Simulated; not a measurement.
**Al2Si3N: from a guess to a relaxed structure**

Where does this trial cell of Al2Si3N go when cell and atoms are let free?

Computed with an electronic-structure code (DFT PBE, scalar-relativistic, plane waves, PAW, unless a step's input says otherwise).

1 further run of the same task is left out (it didn't finish).

### Step 1. The structure to begin with

The structure is hexagonal, space group P6mm (No. 183). The conventional cell has a = 4.233 Å, b = 4.233 Å, c = 6.891 Å, α = 90.00°, β = 90.00°, γ = 120.00°. Al (site symmetry 3m) has 3 Al at 2.44 Å and 3 Si at 2.51 Å in its first shell of neighbours. Around Si (site symmetry 3m) lie 3 Si at 2.44 Å. Around Si (site symmetry 6mm) lie 1 N at 1.29 Å. Around N (site symmetry 6mm) lie 1 Si at 1.29 Å.

Coordinates:

```
Al Si N
1.0
     4.23344    0.00000    0.00000
    -2.11672    3.66627    0.00000
     0.00000    0.00000    6.89069
Al Si N
2 3 1
Direct
  0.33333 0.66667 0.57245
  0.66667 0.33333 0.57245
  0.33333 0.66667 0.08895
  0.66667 0.33333 0.08895
  0.00000 0.00000 0.65829
  0.00000 0.00000 0.84610
```

The cell is invented: random cell by space group and Wyckoff sites (P6mm, No. 183). Its size is a rough estimate.

### Step 2. Probe: one point on a coarse mesh

File input.yaml:

```yaml
crystal:
  lattice:
    - [4.23344367, 0.0, 0.0]
    - [-2.11672184, 3.66626977, 0.0]
    - [0.0, 0.0, 6.89068831]
  atoms:
    - { symbol: Al, position: [0.33333333, 0.66666667, 0.57245438] }
    - { symbol: Al, position: [0.66666667, 0.33333333, 0.57245438] }
    - { symbol: Si, position: [0.33333333, 0.66666667, 0.08895129] }
    - { symbol: Si, position: [0.66666667, 0.33333333, 0.08895129] }
    - { symbol: Si, position: [0.0, 0.0, 0.65828764] }
    - { symbol: "N", position: [0.0, 0.0, 0.84610012] }
basis:
  ecutwfc: 420
kpoints:
  mp_grid: { grid: [6, 6, 4] }
hamiltonian:
  xc: pbe
scf:
  occupations: { method: gaussian, width: 0.1 }
  lower_state_search: "off"
output:
  forces: true
  stress: true
  eigenvalues: true
```

Launch:

```console
$ dft run input.yaml --threads 1 --pin off --max-ram 2560MiB --backend cpu --events-out ev --progress --plain --runs-dir out
```

What it wrote, cut to the lines that bear on the results:

```text
Warning: RAYON_NUM_THREADS=1 ignored (pool sized by the plan → 1); use --threads N
[...]
Pseudopotentials: kind: paw
Pseudopotential: Al, paw, valence charge 3, recommended cutoff 420 eV (normal), Al.paw
Pseudopotential: Si, paw, valence charge 4, recommended cutoff 420 eV (normal), Si.paw
Pseudopotential: N, paw, valence charge 5, recommended cutoff 420 eV (normal), N.paw
Functional definition: PBE
[...]
Crystal: 6 atoms, lattice volume = 106.950 Å³
Basis set: ecut = 420 eV, 2093 PW (Γ), exchange–correlation on 60×60×96 points (8 copies of the dense FFT grid, shifted against one another)
Bands: 18, of which v1, the nominal top of the filled ones, is band 12 counted from 1 (11 counted from 0)
Symmetry: 12 space group operations
[...]
--- Forces (eV/Å), atoms counted from 1 ---
  atom   1  Al    -0.00000000    -0.00000000    -1.17649824
  atom   2  Al     0.00000000     0.00000000    -1.17649824
  atom   3  Si     0.00000000    -0.00000000     0.18827479
  atom   4  Si     0.00000000     0.00000000     0.18827479
  atom   5  Si    -0.00000000     0.00000000   -32.05670843
  atom   6  N      0.00000000    -0.00000000    34.03291441
[...]
--- Stress (GPa, compression-positive) ---
        7.732116       0.000000       0.000000
        0.000000       7.732116       0.000000
        0.000000      -0.000000      61.409579
  P = ⅓ Tr σ = 25.6246 GPa (256.246 kbar)
--- Band table (eV; the first three rows and the last of 21) ---
  k-point 0: bands = ["-9.7678", "-4.0910", "-3.6849", "1.9773", "1.9773", "2.3401", "3.8014", "4.3225", "4.3225", "5.1357", "5.5374", "5.5374", "6.3417", "6.3417", "6.9662", "8.2227", "9.0813", "9.0813"]
[...]
```

It took 4.6 s on 1 thread of Arm Neoverse V1, shared host; peak memory 0.31 GiB.

From the probe: pressure 25.6 GPa, largest force 34.03 eV/Å, gap on this mesh none (metal). A cheap, loose relaxation comes first.

### Step 3. Spin check on a coarse mesh

input.yaml, as its differences from that of step 2:

```diff
@@ -11,3 +11,3 @@
     - { symbol: Si, position: [0.0, 0.0, 0.65828764] }
-    - { symbol: "N", position: [0.0, 0.0, 0.84610012] }
+    - { symbol: "N", position: [0.0, 0.0, 0.84610012], spin: 1.0 }
 basis:
@@ -25 +25,4 @@
   eigenvalues: true
+  populations: true
+magnetization:
+  spin_polarized: true
```

Launch:

```console
$ dft run input.yaml --threads 1 --pin off --max-ram 2560MiB --backend cpu --events-out ev --progress --plain --runs-dir out
```

What it wrote, cut to the lines that bear on the results:

```text
[...]
SCF converged after 18 iterations
Magnetization: -0.0000 μB (11.5000 up, 11.5000 down)
Absolute magnetization: 0.0000 μB (∫|ρ↑−ρ↓|, with the PAW one-centre terms)
Spin contamination: 0.0000 ħ² per cell (⟨S²⟩ above its minimum at these occupations)
[...]
--- Löwdin populations: 6 sites ---
  site symbol       q [e]    m [muB]
     0     Al      2.9009    -0.0000
     1     Al      2.9009    -0.0000
     2     Si      3.7815    -0.0000
     3     Si      3.7815    -0.0000
     4     Si      3.3285    -0.0000
     5      N      5.9044     0.0000
  spilling = 0.017490 (of n_electrons = 23.000000)
```

Run time: 18 s. Hardware: 1 thread of Arm Neoverse V1, shared host; peak memory 0.35 GiB.

Per atom:

| atom | Löwdin electrons |
| --- | --- |
| Al1 | 2.90 |
| Al2 | 2.90 |
| Si3 | 3.78 |
| Si4 | 3.78 |
| Si5 | 3.33 |
| N6 | 5.90 |

The Löwdin counts miss 0.40 of the 23 electrons, which the atomic orbitals do not span, so they are no charges.

The same cell is solved with trial moments on N. The largest site moment that stays is 0.00 μB and the cell's total 0.00 μB. The workflow keeps spin only above 0.25 μB on a site, so the next run goes without spin.

(Part 1 of 3 ends here.)
